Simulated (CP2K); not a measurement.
# MNDO run of C3H9ClSn (trimethyltin chloride)

What is the energy difference between two shapes of C3H9ClSn (trimethyltin chloride) at MNDO? 

The results are computed with CP2K 2026.2.

3 further runs of the same task are left out: 3 set aside as unsound or not needed.

### 1 The molecule

The species is C3H9ClSn (14 atoms), meant as a singlet with charge 0. SMILES: `[CH3][Sn]([CH3])([CH3])[Cl]`. The shape comes from GFN2-xTB, which is rough for such elements, and wasn't checked as a minimum.

Bond lengths: C1–Sn2 2.205 Å, Sn2–C3 2.205 Å, Sn2–C4 2.204 Å, Sn2–Cl5 2.334 Å, C1–H6 1.084 Å, C1–H7 1.084 Å, C1–H8 1.084 Å, C3–H9 1.084 Å, C3–H10 1.084 Å, C3–H11 1.084 Å, C4–H12 1.083 Å, C4–H13 1.084 Å, C4–H14 1.084 Å. Some angles: C1–Sn2–C3 113.3°, C1–Sn2–C4 113.5°, C1–Sn2–Cl5 105.2°, C3–Sn2–C4 113.6°, C3–Sn2–Cl5 105.1°, C4–Sn2–Cl5 105.1°, Sn2–C1–H6 109.4°, Sn2–C1–H7 110.3°, Sn2–C1–H8 109.7°, Sn2–C3–H9 109.5°.

### 2 Energy and gradient at MNDO

Input file run.inp:

```
&FORCE_EVAL
    METHOD Quickstep
    &DFT
        CHARGE 0
        MULTIPLICITY 1
        &QS
            METHOD MNDO
            EPS_DEFAULT 1.0E-10
            &SE
                &COULOMB
                    CUTOFF [angstrom] 50
                    RC_RANGE [angstrom] 0
                &END COULOMB
                &EXCHANGE
                    CUTOFF [angstrom] 50
                    RC_RANGE [angstrom] 0
                &END EXCHANGE
            &END SE
        &END QS
        &POISSON
            PERIODIC NONE
            POISSON_SOLVER ANALYTIC
        &END POISSON
        &SCF
            SCF_GUESS ATOMIC
            EPS_SCF 1.0E-06
            MAX_SCF 30
            &OT ON
                MINIMIZER DIIS
                PRECONDITIONER FULL_ALL
            &END OT
            &OUTER_SCF
                EPS_SCF 1.0E-06
                MAX_SCF 8
            &END OUTER_SCF
        &END SCF
        # extra output
        &PRINT
            &MOMENTS
                PERIODIC F
                REFERENCE COM
                MAX_MOMENT 1
            &END MOMENTS
            &MO_CUBES
                NLUMO 3
                NHOMO -1
                WRITE_CUBE F
            &END MO_CUBES
            &HIRSHFELD OFF
            &END HIRSHFELD
        &END PRINT
    &END DFT
    &SUBSYS
        # box in angstrom
        &CELL
            ABC [angstrom] 13.1 12.6 12.5
            PERIODIC NONE
        &END CELL
        &COORD
            C     -1.956460     0.850070    -0.090000
            Sn     0.113270     0.133410    -0.342950
            C      1.522530     1.008440     1.110360
            C      0.268060    -2.058780    -0.512690
            Cl     0.793900     0.955150    -2.418510
            H     -2.575700     0.452390    -0.886190
            H     -2.351520     0.527150     0.866010
            H     -1.975950     1.932970    -0.137180
            H      2.532530     0.699080     0.866180
            H      1.280770     0.678460     2.113850
            H      1.465290     2.090030     1.065820
            H     -0.009960    -2.526940     0.423940
            H      1.286770    -2.332760    -0.761900
            H     -0.393530    -2.408670    -1.296750
        &END COORD
        &TOPOLOGY
            &CENTER_COORDINATES
            &END CENTER_COORDINATES
        &END TOPOLOGY
    &END SUBSYS
    # extra output
    &PRINT
        &FORCES ON
        &END FORCES
    &END PRINT
&END FORCE_EVAL

&GLOBAL
    PROJECT run
    RUN_TYPE ENERGY_FORCE
    PRINT_LEVEL MEDIUM
&END GLOBAL
```

Started as:

```
$ OMP_NUM_THREADS=1 cp2k.psmp run.inp > run.out
```

Log:

```text
CP2K| version string:                                       CP2K version 2026.2
[...]
 GLOBAL| Method name                                                        CP2K
[...]
 GLOBAL| Run type                                                   ENERGY_FORCE
[...]
                             - Atoms:                                         14
[...]
                             - Spherical basis functions:                     29
[...]
 Number of electrons:                                                         32
[...]
     1 OT DIIS     0.15E+00    0.0     0.33952521       -28.7138058198 -2.87E+01
[...]
     8 OT DIIS     0.15E+00    0.0     0.00000027       -35.3690041514 -2.47E-10
  *** SCF run converged in     8 steps ***
  Core-core repulsion energy [eV]:                           2085.27834580415811
  Core Hamiltonian energy [eV]:                             -1497.09561836329499
  Two-electron integral energy [eV]:                        -3101.24455205949016
  Electronic energy [eV]:                                   -3047.71789439303984
  Total energy [eV]:                                         -962.43954858888196
  Atomic reference energy [eV]:                               961.05376533998970
  Heat of formation [kcal/mol]:                               -31.95692342766624
[...]
 SE_DIPOLE| Moment [Debye]          1.05610649       1.28575100      -3.22927025
 SE_DIPOLE| Derivative [a.u.]       0.00000000       0.00000000       0.00000000
 *** WARNING in qs_scf_post_se.F:140 :: Printing of MO cube files not ***
 *** implemented for Semi-Empirical method.                           ***
 ENERGY| Total FORCE_EVAL ( QS ) energy [hartree]            -35.369004151444500
 FORCES| Atomic forces [hartree/bohr]
 FORCES|   Atom     x               y               z               |f|
 FORCES|      1  3.68064705E-02 -1.15712128E-02 -7.26617856E-03   3.92607512E-02
 FORCES|      2 -8.37865124E-03 -9.48554922E-03  2.57487263E-02   2.86910151E-02
 FORCES|      3 -2.35282545E-02 -1.44293820E-02 -2.80215811E-02   3.93318552E-02
 FORCES|      4 -1.92110826E-03  3.93132668E-02  3.21067958E-04   3.93614874E-02
 FORCES|      5 -1.92805464E-03 -2.31599154E-03  5.79120364E-03   6.52834214E-03
 FORCES|      6 -4.09557311E-03 -7.25696742E-03 -1.09967861E-02   1.37973403E-02
 FORCES|      7  3.07493413E-04 -6.76959400E-03  1.30658818E-02   1.47186692E-02
 FORCES|      8  4.36768587E-03  1.31751752E-02 -7.35229711E-04   1.38997297E-02
 FORCES|      9  1.06117936E-02 -6.39820083E-03 -6.15931214E-03   1.38377839E-02
 FORCES|     10 -7.63786220E-03 -7.29060721E-03  1.02586866E-02   1.47217711E-02
 FORCES|     11 -4.18665353E-03  1.28267587E-02 -3.44631567E-03   1.39259074E-02
 FORCES|     12 -4.42810237E-03 -5.56896065E-04  1.42351946E-02   1.49184111E-02
 FORCES|     13  1.36519890E-02  9.09404168E-04 -2.61915623E-03   1.39306783E-02
[...]
```

Run time: 1.1 s. Hardware: 1 thread of Intel Xeon 6975P-C (Granite Rapids), shared host; peak memory 0.18 GiB.

### 3 The distorted shape at the same level

Input file job.inp:

```
&GLOBAL
  PROJECT job
  RUN_TYPE ENERGY_FORCE
  PRINT_LEVEL MEDIUM
&END GLOBAL

&FORCE_EVAL
  METHOD Quickstep
  &DFT
    CHARGE 0
    MULTIPLICITY 1
    ! Quickstep
    &QS
      METHOD MNDO
      EPS_DEFAULT 1.0E-10
      &SE
        &COULOMB
          CUTOFF [angstrom] 50
          RC_RANGE [angstrom] 0
        &END COULOMB
        &EXCHANGE
          CUTOFF [angstrom] 50
          RC_RANGE [angstrom] 0
        &END EXCHANGE
      &END SE
    &END QS
    &POISSON
      PERIODIC NONE
      POISSON_SOLVER ANALYTIC
    &END POISSON
    &SCF
      SCF_GUESS ATOMIC
      EPS_SCF 1.0E-06
      MAX_SCF 30
      &OT ON
        MINIMIZER DIIS
        PRECONDITIONER FULL_ALL
      &END OT
      &OUTER_SCF
        EPS_SCF 1.0E-06
        MAX_SCF 8
      &END OUTER_SCF
    &END SCF
    &PRINT
      &MOMENTS
        PERIODIC F
        REFERENCE COM
        MAX_MOMENT 1
      &END MOMENTS
      &MO_CUBES
        NLUMO 3
        NHOMO -1
        WRITE_CUBE F
      &END MO_CUBES
      &HIRSHFELD OFF
      &END HIRSHFELD
    &END PRINT
  &END DFT
  ! atoms, cell and kinds
  &SUBSYS
    ! vacuum box
    &CELL
      ABC [angstrom] 13.1 12.6 12.5
      PERIODIC NONE
    &END CELL
    &COORD
      C     -1.979042     0.837301    -0.097537
      Sn     0.114231     0.176098    -0.368973
      C      1.544397     0.989620     1.155588
      C      0.283670    -2.053267    -0.481272
      Cl     0.780483     0.944303    -2.448032
      H     -2.572520     0.427081    -0.889559
      H     -2.348777     0.502901     0.862382
      H     -2.025179     1.913499    -0.121598
      H      2.566515     0.687394     0.888758
      H      1.286542     0.647076     2.097974
      H      1.465979     2.118966     1.064244
      H      0.007472    -2.529609     0.428888
      H      1.286871    -2.339276    -0.782730
      H     -0.402987    -2.437417    -1.287866
    &END COORD
    &TOPOLOGY
      &CENTER_COORDINATES
      &END CENTER_COORDINATES
    &END TOPOLOGY
  &END SUBSYS
  ! extra output
  &PRINT
    &FORCES ON
    &END FORCES
  &END PRINT
&END FORCE_EVAL
```

Started as:

```
$ OMP_NUM_THREADS=1 cp2k.psmp -i job.inp > job.out 2>&1
```

Log, cut to the lines that bear on the results:

```text
CP2K| version string:                                       CP2K version 2026.2
[...]
 GLOBAL| Method name                                                        CP2K
[...]
 GLOBAL| Run type                                                   ENERGY_FORCE
[...]
                             - Atoms:                                         14
[...]
                             - Spherical basis functions:                     29
[...]
 Number of electrons:                                                         32
[...]
     1 OT DIIS     0.15E+00    0.0     0.34023617       -28.7209759978 -2.87E+01
[...]
     8 OT DIIS     0.15E+00    0.0     0.00000021       -35.3569282836 -1.58E-10
  *** SCF run converged in     8 steps ***
  Core-core repulsion energy [eV]:                           2075.74940017603376
  Core Hamiltonian energy [eV]:                             -1495.85331872200663
  Two-electron integral energy [eV]:                        -3084.01405793825870
  Electronic energy [eV]:                                   -3037.86034769113576
  Total energy [eV]:                                         -962.11094751510188
  Atomic reference energy [eV]:                               961.05376533998970
  Heat of formation [kcal/mol]:                               -24.37920204776605
[...]
 SE_DIPOLE| Moment [Debye]          0.97096750       0.99276071      -3.27090495
 SE_DIPOLE| Derivative [a.u.]       0.00000000       0.00000000       0.00000000
 *** WARNING in qs_scf_post_se.F:140 :: Printing of MO cube files not ***
 *** implemented for Semi-Empirical method.                           ***
 ENERGY| Total FORCE_EVAL ( QS ) energy [hartree]            -35.356928283653708
[...]
```

It took 1.2 s on 1 thread of Intel Xeon 6975P-C (Granite Rapids), shared host; peak memory 0.19 GiB.

### 4 What came out

Level: MNDO.

| quantity | value |
| --- | --- |
| first shape: total energy | -35.36900 Eh |
| first shape: dipole moment | 3.63 D |
| first shape: heat of formation at this unrelaxed shape | -32.0 kcal/mol |
| first shape: largest force on an atom | 2.024 eV/Å |
| distorted shape: total energy | -35.35693 Eh |
| distorted shape: dipole moment | 3.55 D |
| distorted shape: heat of formation at this unrelaxed shape | -24.4 kcal/mol |
| distorted shape: largest force on an atom | 4.411 eV/Å |
| energy change with the atoms displaced | 0.329 eV |

**Reading.** With the atoms displaced the energy rises by 0.33 eV (31.7 kJ/mol). The first shape isn't relaxed at this level, so the change isn't measured from a minimum. The largest force (first shape) is 2.02 eV/Å: the shape isn't a stationary point for this species at this level.
